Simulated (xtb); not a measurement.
# GFN-FF run of CH7N3Si (SMILES NC1(N)N[SiH2]1)

What is the energy change on altering one bond length of CH7N3Si at GFN-FF? 

The calculation is run with xtb 6.7.1.

16 further runs of the same task are left out: 16 set aside as unsound or not needed.

## Step 1: The structure to begin with

The species is CH7N3Si (12 atoms), meant as a singlet with charge 0. SMILES: `NC1(N)N[SiH2]1`. The shape is that of a PBE0-D4/def2-TZVP optimisation. This is one conformer, not always the lowest.

Bond lengths: N1–C2 1.435 Å, C2–N3 1.433 Å, C2–N4 1.493 Å, C2–Si5 1.846 Å, N4–Si5 1.735 Å, N1–H6 1.018 Å, N1–H7 1.013 Å, N3–H8 1.012 Å, N3–H9 1.018 Å, N4–H10 1.013 Å, Si5–H11 1.480 Å, Si5–H12 1.482 Å. Some angles: N1–C2–N3 114.3°, N1–C2–N4 112.3°, N1–C2–Si5 115.3°, N3–C2–N4 117.0°, N3–C2–Si5 125.2°, N4–C2–Si5 61.5°, C2–N4–Si5 69.3°, C2–Si5–N4 49.2°, C2–N1–H6 110.0°, C2–N1–H7 109.4°.

## Step 2: Energy and forces at GFN-FF

struc.xyz reads:

```xyz
12
start
N     -0.69800     1.34250    -0.21750
C      0.08690     0.19380     0.13250
N      1.18830     0.47690     1.00450
N      0.36240    -0.68320    -1.04370
Si    -0.79120    -1.42550     0.01780
H     -0.13990     1.98920    -0.77130
H     -0.96760     1.83450     0.62570
H      1.61360    -0.37640     1.34440
H      1.91000     0.98280     0.49440
H      0.08760    -0.29050    -1.93570
H     -2.23750    -1.42660    -0.29480
H     -0.33800    -2.67270     0.67760
```

Command:

```console
$ xtb struc.xyz --grad --gfnff | tee out.txt
```

What it wrote:

```text
* xtb version 6.7.1
[...]
         ::                     SUMMARY                     ::
         :::::::::::::::::::::::::::::::::::::::::::::::::::::
         :: total energy              -1.728040284072 Eh    ::
         :: gradient norm              0.065065965141 Eh/a0 ::
         ::.................................................::
         :: bond energy               -1.807094420051 Eh    ::
         :: angle energy               0.050209607775 Eh    ::
         :: torsion energy             0.002848456076 Eh    ::
         :: repulsion energy           0.085587859007 Eh    ::
         :: electrostat energy        -0.053342670790 Eh    ::
         :: dispersion energy         -0.005647690204 Eh    ::
         :: HB energy                 -0.000000009130 Eh    ::
         :: XB energy                  0.000000000000 Eh    ::
         :: bonded atm energy         -0.000601416755 Eh    ::
         :: external energy            0.000000000000 Eh    ::
         :: add. restraining           0.000000000000 Eh    ::
         :: total charge              -0.000000000000 e     ::
[...]
molecular dipole:
                 x           y           z       tot (Debye)
 q only:       -0.044      -0.050       0.030       0.185
           -------------------------------------------------
          | TOTAL ENERGY               -1.728040284072 Eh   |
          | GRADIENT NORM               0.065065965141 Eh/α |
           -------------------------------------------------
########################################################################
[WARNING] Runtime exception occurred
-1- gfnff_setup: Could not read topology file.
########################################################################
[...]
```

Standard error:

```text
normal termination of xtb
```

It took 0.03 s on 1 thread of Intel Xeon Platinum 8488C (Sapphire Rapids), shared host.

## Step 3: The distorted shape, same level

xcontrol reads:

```
$chrg 0
$spin 0
$end
```

in.coord reads:

```
$coord angs
    -0.6575610     1.2687020    -0.3439770  N
     0.1273390     0.1200020     0.0060230  C
     1.2287390     0.4031020     0.8780230  N
     0.4028390    -0.7569980    -1.1701770  N
    -0.7507610    -1.4992980    -0.1086770  Si
    -0.0994610     1.9154020    -0.8977770  H
    -0.9676000     1.8345000     0.6257000  H
     1.6540390    -0.4501980     1.2179230  H
     1.9504390     0.9090020     0.3679230  H
     0.1280390    -0.3642980    -2.0621770  H
    -2.1970610    -1.5003980    -0.4212770  H
    -0.2975610    -2.7464980     0.5511230  H
$end
```

Command:

```console
$ xtb in.coord --grad --gff --input xcontrol -P 1 | tee run.log
```

What it wrote:

```text
* xtb version 6.7.1
[...]
         ::                     SUMMARY                     ::
         :::::::::::::::::::::::::::::::::::::::::::::::::::::
         :: total energy              -1.714215705578 Eh    ::
         :: gradient norm              0.140355035354 Eh/a0 ::
         ::.................................................::
         :: bond energy               -1.787168773120 Eh    ::
         :: angle energy               0.050069592136 Eh    ::
         :: torsion energy             0.002748108820 Eh    ::
         :: repulsion energy           0.077750140497 Eh    ::
         :: electrostat energy        -0.051403006250 Eh    ::
         :: dispersion energy         -0.005638324939 Eh    ::
         :: HB energy                 -0.000000009119 Eh    ::
         :: XB energy                  0.000000000000 Eh    ::
         :: bonded atm energy         -0.000573433601 Eh    ::
         :: external energy            0.000000000000 Eh    ::
         :: add. restraining           0.000000000000 Eh    ::
         :: total charge               0.000000000000 e     ::
[...]
molecular dipole:
                 x           y           z       tot (Debye)
 q only:       -0.044      -0.068       0.017       0.209
           -------------------------------------------------
          | TOTAL ENERGY               -1.714215705578 Eh   |
          | GRADIENT NORM               0.140355035354 Eh/α |
           -------------------------------------------------
########################################################################
[WARNING] Runtime exception occurred
-1- gfnff_setup: Could not read topology file.
########################################################################
[...]
```

Standard error:

```text
normal termination of xtb
```

It took 0.031 s on 1 thread of Intel Xeon Platinum 8488C (Sapphire Rapids), shared host.

## Step 4: Results

At GFN-FF:

| quantity | value |
| --- | --- |
| first shape: steric energy (arbitrary zero) | -1.72804 Eh |
| first shape: dipole moment (from atomic charges) | 0.18 D |
| first shape: dispersion energy | -14.83 kJ/mol |
| first shape: largest force on an atom | 2.436 eV/Å |
| distorted shape: steric energy (arbitrary zero) | -1.71422 Eh |
| distorted shape: dipole moment (from atomic charges) | 0.21 D |
| distorted shape: dispersion energy | -14.80 kJ/mol |
| distorted shape: largest force on an atom | 4.669 eV/Å |
| energy change with the N1–H7 bond stretched from 1.013 to 1.165 Å | 0.376 eV |

In words: With the N1–H7 bond stretched from 1.013 to 1.165 Å the energy rises by 0.38 eV (36.3 kJ/mol). The first shape isn't relaxed at this level, so the change isn't measured from a minimum. The largest force (first shape) is 2.44 eV/Å: the shape isn't a stationary point for this species at this level.
